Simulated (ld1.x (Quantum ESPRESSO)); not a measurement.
# Cs: generating and testing a TM potential

Do these settings give a usable potential? It is generated, then checked for transferability, scattering, ghosts and hardness.

The numbers are computed with ld1.x (Quantum ESPRESSO) 7.5 (PBEsol, scalar-relativistic, spin-unpolarised reference atom).

## (1) The atom and the settings

The settings as typed:

```json
{"element": "caesium (Cs, Z = 55)", "type": "norm-conserving Troullier–Martins (Kleinman–Bylander form)", "frozen core": "[Kr] 4d10 5s2", "valence charge": "7", "reference configuration": "5p6 5d0 6s0.5 6p0 (charge +0.5)", "partial waves": "6s (bound): rc 4.05 bohr; 5d (bound, empty): rc 3.85 bohr; 5p (bound): rc 2.55 bohr", "local potential": "the p channel", "core correction": "a·sin(br)/r model core inside 1.35 bohr"}
```

The nodes and maxima of the atom's own shells, from an earlier all-electron run, set the scale for the radii.

All-electron outer shells of the reference configuration (PBEsol, scalar-relativistic, ld1.x):

| shell | level (eV) | outermost node (bohr) | outermost maximum (bohr) |
| --- | --- | --- | --- |
| 4d | -76.64 | 0.33 | 0.72 |
| 5s | -29.21 | 0.82 | 1.54 |
| 5p | -15.95 | 0.89 | 1.79 |
| 6s | -3.76 | 2.10 | 4.45 |
| 5d | -2.19 | 1.05 | 2.98 |
| 6p | -2.07 | 2.57 | 6.08 |

## (2) Generation

Contents of Cs.in:

```
 &input
   title='Cs', zed=55., rel=1, dft='PBESOL', iswitch=3,
   config='[Xe] 5d0 6s0.5 6p0',
   nld=3, rlderiv=4.40, eminld=-3.0, emaxld=5.0, deld=0.02
 /
 &inputp
   pseudotype=2, tm=.true., lloc=1,
   nlcc=.true., rcore=1.35,
   file_pseudopw='Cs.UPF', file_wfcaegen='ae.wfc', file_wfcncgen='nc.wfc', file_beta='beta', file_chi='chi'
 /
3
6S  1  0   0.50   0.00  4.05  4.05  0.0
5D  3  2   0.00   0.00  3.85  3.85  0.0
5P  2  1   6.00   0.00  2.55  2.55  0.0
 &test
   configts(1)='5p6 5d0 6s0.5 6p0'
 /
```

The run is started by

```bash
ld1.x < Cs.in > Cs.out
```

Output in Cs.out (without the banner and most projector matrices):

```text
     Program LD1 v.7.5
     --------------------------- All-electron run ----------------------------

     Cs
     scalar relativistic calculation

     atomic number is 55.00
     dft =PBESOL   lsd =0 sic =0 latt =0  beta=0.20 tr2=1.0E-14
     Exchange-correlation= PBESOL
                           (   1   4  10   8   0   0   0)
     mesh =1251 r(mesh) = 101.25750 a.u. xmin = -7.00 dx = 0.01250
     1 Ry =  13.60569312 eV, c = 137.03599908

     n l     nl                  e(Ry)          e(Ha)          e(eV)
     1 0     1S 1( 2.00)     -2630.1818     -1315.0909    -35785.4466
     2 0     2S 1( 2.00)      -412.7446      -206.3723     -5615.6763
     2 1     2P 1( 6.00)      -370.3215      -185.1607     -5038.4804
     3 0     3S 1( 2.00)       -85.9337       -42.9669     -1169.1879
     3 1     3P 1( 6.00)       -72.2839       -36.1420      -983.4726
     4 0     4S 1( 2.00)       -16.3499        -8.1749      -222.4515
     4 1     4P 1( 6.00)       -11.9846        -5.9923      -163.0593
     3 2     3D 1(10.00)       -52.2373       -26.1187      -710.7253
     5 0     5S 1( 2.00)        -2.1471        -1.0736       -29.2131
     5 1     5P 1( 6.00)        -1.1725        -0.5862       -15.9523
     4 2     4D 1(10.00)        -5.6326        -2.8163       -76.6357
     5 2     5D 1( 0.00)        -0.1611        -0.0805        -2.1914
     6 0     6S 1( 0.50)        -0.2767        -0.1383        -3.7645
     6 1     6P 1( 0.00)        -0.1522        -0.0761        -2.0705

     final scf error:  2.8E-15 reached in  21 iterations

     Etot =  -15567.506433 Ry,   -7783.753216 Ha, -211806.715214 eV

     Ekin =   16401.424503 Ry,    8200.712252 Ha,  223152.748574 eV
     Encl =  -37669.750415 Ry,  -18834.875207 Ha, -512523.064162 eV
     Eh   =    6078.411516 Ry,    3039.205758 Ha,   82701.001759 eV
     Exc  =    -377.592037 Ry,    -188.796019 Ha,   -5137.401385 eV

     normalization and overlap integrals

     s(1S/1S) =  1.000000  <r> =   0.0261  <r2> =    0.0009  r(max) =   0.0169
     s(2S/2S) =  1.000000  <r> =   0.1122  <r2> =    0.0148  r(max) =   0.0947
     s(2P/2P) =  1.000000  <r> =   0.0982  <r2> =    0.0118  r(max) =   0.0765
     s(3S/3S) =  1.000000  <r> =   0.2992  <r2> =    0.1023  r(max) =   0.2739
     s(3P/3P) =  1.000000  <r> =   0.2971  <r2> =    0.1024  r(max) =   0.2672
     s(4S/4S) =  1.000000  <r> =   0.6949  <r2> =    0.5451  r(max) =   0.6409
     s(4P/4P) =  1.000000  <r> =   0.7397  <r2> =    0.6226  r(max) =   0.6738
     s(3D/3D) =  1.000000  <r> =   0.2736  <r2> =    0.0885  r(max) =   0.2215
     s(5S/5S) =  1.000000  <r> =   1.7388  <r2> =    3.4090  r(max) =   1.5375
     s(5P/5P) =  1.000000  <r> =   2.0791  <r2> =    4.9310  r(max) =   1.7863
     s(4D/4D) =  1.000000  <r> =   0.8370  <r2> =    0.8161  r(max) =   0.7172
     s(5D/5D) =  1.000000  <r> =   4.4731  <r2> =   24.8282  r(max) =   2.9822
     s(6S/6S) =  1.000000  <r> =   5.2142  <r2> =   30.8191  r(max) =   4.4489
     s(6P/6P) =  1.000000  <r> =   7.0596  <r2> =   56.4171  r(max) =   6.0810

     ------------------------ End of All-electron run ------------------------

     --------------------- Generating NC pseudopotential ---------------------

      Generating local pot.: lloc=1, matching radius rcloc =   2.5500

      Computing core charge for nlcc:

       r > 1.36 : true rho core
       r < 1.36 : rho core = a sin(br)/r    a=   7.52  b=   1.93

      Integrated core pseudo-charge :   7.95

      Wfc   6S  rcut= 4.026  Using Troullier-Martins method

      Wfc   5D  rcut= 3.829  Using Troullier-Martins method

     ------------------- End of pseudopotential generation -------------------

     [... the all-electron block is printed once more ...]


     Computing logarithmic derivative in   4.42131

       Warning: n=3, l=1 expected 1 nodes, found 0
       Setting wfc to zero for this iteration
       (This warning will only be printed once per wavefunction)

     Computing logarithmic derivative in   4.42131
     Computing the partial wave expansion
     R is outside the sphere for l=    0 j= 0.00
       no projector for channel:   1
     R is outside the sphere for l=    2 j= 0.00

     ---------------------- Testing the pseudopotential ----------------------

     Cs
     scalar relativistic calculation

     atomic number is 55.00   valence charge is  7.00
     dft =PBESOL   lsd =0 sic =0 latt =0  beta=0.20 tr2=1.0E-14
     mesh =1251 r(mesh) = 101.25750 xmin = -7.00 dx = 0.01250

     n l     nl             e AE (Ry)        e PS (Ry)    De AE-PS (Ry)
     2 1     5P   1( 6.00)       -1.17247       -1.17247        0.00000
     3 2     5D   1( 0.00)       -0.16106       -0.16106       -0.00000
     1 0     6S   1( 0.50)       -0.27669       -0.27669        0.00000
     3 1     6P   1( 0.00)       -0.15218       -0.15218        0.00000

     eps = 9.4E-16  iter = 14

     Etot =  -15567.506433 Ry,   -7783.753216 Ha, -211806.715214 eV
     Etotps =   -32.772043 Ry,     -16.386022 Ha,    -445.886365 eV

     Ekin =       7.932884 Ry,       3.966442 Ha,     107.932383 eV
     Encl =     -42.632627 Ry,     -21.316314 Ha,    -580.046441 eV
     Ehrt =      16.924528 Ry,       8.462264 Ha,     230.269927 eV
     Ecxc =     -15.075175 Ry,      -7.537588 Ha,    -205.108206 eV
     (Ecc =      -9.407748 Ry,      -4.703874 Ha,    -127.998926 eV)
     Epseu=       0.078348 Ry,       0.039174 Ha,       1.065972 eV

     ---------------------- End of pseudopotential test ----------------------
```

Run time: 1.7 s. Hardware: 1 thread of Neoverse-V1, shared host. (Generation and the later configuration tests together.)

Partial waves on a coarse radial grid (AE all-electron, PS pseudo):

```csv
r (bohr),5d AE,5d PS
0.202,0.1060,0.0011
0.405,-0.0819,0.0087
0.607,-0.1798,0.0279
0.810,-0.1334,0.0616
1.012,-0.0251,0.1090
1.215,0.0926,0.1675
1.418,0.1974,0.2315
1.620,0.2825,0.2944
1.822,0.3482,0.3510
2.025,0.3971,0.3978
2.228,0.4315,0.4328
2.430,0.4543,0.4562
2.632,0.4680,0.4699
2.835,0.4746,0.4760
3.037,0.4758,0.4765
3.240,0.4730,0.4733
3.442,0.4673,0.4673
3.645,0.4594,0.4594
3.847,0.4500,0.4500
4.050,0.4395,0.4395
4.252,0.4283,0.4283
4.455,0.4165,0.4165
4.658,0.4043,0.4043
4.860,0.3920,0.3920
5.062,0.3795,0.3795
5.265,0.3668,0.3668
```

[end of part 1 of 2]
